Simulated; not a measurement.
**CH6ClGa: search for a transition state**

Aim: find the saddle point of a four-centre ligand exchange that is to form Ga1–C6, Cl2–H5 and break Ga1–Cl2, H5–C6, prove it by its vibrations, and relax downhill on both sides to see what it joins.

Method: PBE0-D4, def2-SVP first, then def2-TZVP; program: unnamed code, Gaussian basis.

31 further runs of the same task are left out: 31 set aside as unsound or not needed.

### Step 1. The system as given

The guess: 9 atoms, charge 0, spin multiplicity 1.

Atoms are counted from 1 here; the program's logs count them from 0.

Bond lengths: Ga1–Cl2 2.612 Å, Ga1–H3 1.549 Å, Ga1–H4 1.548 Å, Ga1–H5 1.966 Å, Ga1–C6 2.306 Å, C6–H7 1.092 Å, C6–H8 1.097 Å, C6–H9 1.095 Å. Angles: Cl2–Ga1–H3 111.5°, Cl2–Ga1–H4 113.1°, Cl2–Ga1–H5 42.4°, Cl2–Ga1–C6 79.3°, H3–Ga1–H4 122.8°, H3–Ga1–H5 118.1°, H3–Ga1–C6 113.2°, H4–Ga1–H5 118.9°, H4–Ga1–C6 108.7°, H5–Ga1–C6 37.0°, Ga1–C6–H7 153.4°, Ga1–C6–H8 83.5°, Ga1–C6–H9 92.8°, H7–C6–H8 105.4°, H7–C6–H9 107.2°, H8–C6–H9 109.5°.

Geometry (Å):

```xyz
9
CH6ClGa
Ga   -1.1116   -0.0498   -0.5695
Cl   -0.9326   -1.8909    1.2741
H    -1.1249   -0.6671   -1.9900
H    -2.0239    1.1317   -0.1603
H     0.2330   -0.6977    0.7097
C     1.0153    0.3479    0.2278
H     1.9470    0.0511    0.7129
H     1.2602    0.4478   -0.8373
H     0.7375    1.3270    0.6327
```

Distances that are to change: Ga1–C6 2.31 Å, Cl2–H5 1.76 Å, Ga1–Cl2 2.61 Å, H5–C6 1.39 Å.

### Step 2. Relaxing the guess with the reacting distances held

The input, hold/in.yaml:

```yaml
crystal:
  periodic: [false, false, false]
  atoms:
    - {symbol: Ga, position_ang: [-1.111600, -0.049800, -0.569500]}
    - {symbol: Cl, position_ang: [-0.932600, -1.890900, 1.274100]}
    - {symbol: H, position_ang: [-1.124900, -0.667100, -1.990000]}
    - {symbol: H, position_ang: [-2.023900, 1.131700, -0.160300]}
    - {symbol: H, position_ang: [0.233000, -0.697700, 0.709700]}
    - {symbol: C, position_ang: [1.015300, 0.347900, 0.227800]}
    - {symbol: H, position_ang: [1.947000, 0.051100, 0.712900]}
    - {symbol: H, position_ang: [1.260200, 0.447800, -0.837300]}
    - {symbol: H, position_ang: [0.737500, 1.327000, 0.632700]}
basis:
  gaussian: {orbitals: def2-SVP}
hamiltonian: {xc: pbe0, dispersion: d4}
relax: {f_tol: 0.08, max_steps: 120, escape_saddle: false, constraints: [{distance: [0, 5]}, {distance: [1, 4]}, {distance: [0, 1]}, {distance: [4, 5]}]}
```

No record of the launch command was kept for these runs.

Further steps of the session: A starting Hessian; Saddle search in the small basis; Saddle search in triple zeta; Vibrations at the point found; Relaxing after a step of 0.30 Å one way along the mode; Relaxing after a step of 0.30 Å the other way along the mode.

What does the calculation give? Wanted: imaginary mode; barrier from the start side; barrier from the end side; energy of the step; pairs that change; zero-point energy at the saddle.

As calculated:

| quantity | value |
| --- | --- |
| imaginary mode | 793i cm⁻¹ |
| barrier from the start side | 40.8 kcal/mol |
| barrier from the end side | 7.6 kcal/mol |
| energy of the step | +33.2 kcal/mol |
| pairs that change | Ga1–C6 formed, Cl2–H5 formed, Ga1–Cl2 broken, H5–C6 broken |
| zero-point energy at the saddle | 1.523 eV |

In words: One imaginary mode, 793i cm⁻¹, makes this a first-order saddle. Going downhill both ways gives the intended start and end. At PBE0-D4/def2-TZVP the electronic barrier is 40.8 kcal/mol, about 69 kT at 298 K, and the step runs 33.2 kcal/mol uphill. A step off the saddle overshot and began above it in energy, so the link to its end is likely but not proven. Lower complexes than these ends may exist.

Timing: 136 of the runs behind this (inputs of 2 to 9 atoms) took 0.45 s to 6.9 min of wall time each (median 6.6 s), on 4 threads (processor not recorded). For example: PBE0-D4/def2-TZVPP (7 runs, 2 to 9 atoms), 0.45 to 10 s each; PBE0-D4/def2-TZVP relaxation (4 runs, 2 to 7 atoms), 2.1 to 19 s each; PBE0-D4/def2-TZVP vibrational analysis (7 runs, 2 to 9 atoms), 4.4 s to 6.9 min each; PBE0-D4/def2-SVP (2 runs, 9 atoms), 53 s to 5.4 min each; PBE0-D4/def2-TZVP (2 runs, 9 atoms), 2.5 to 6 min each. The times give a sense of scale, and aren't a controlled comparison. The program was a development build.
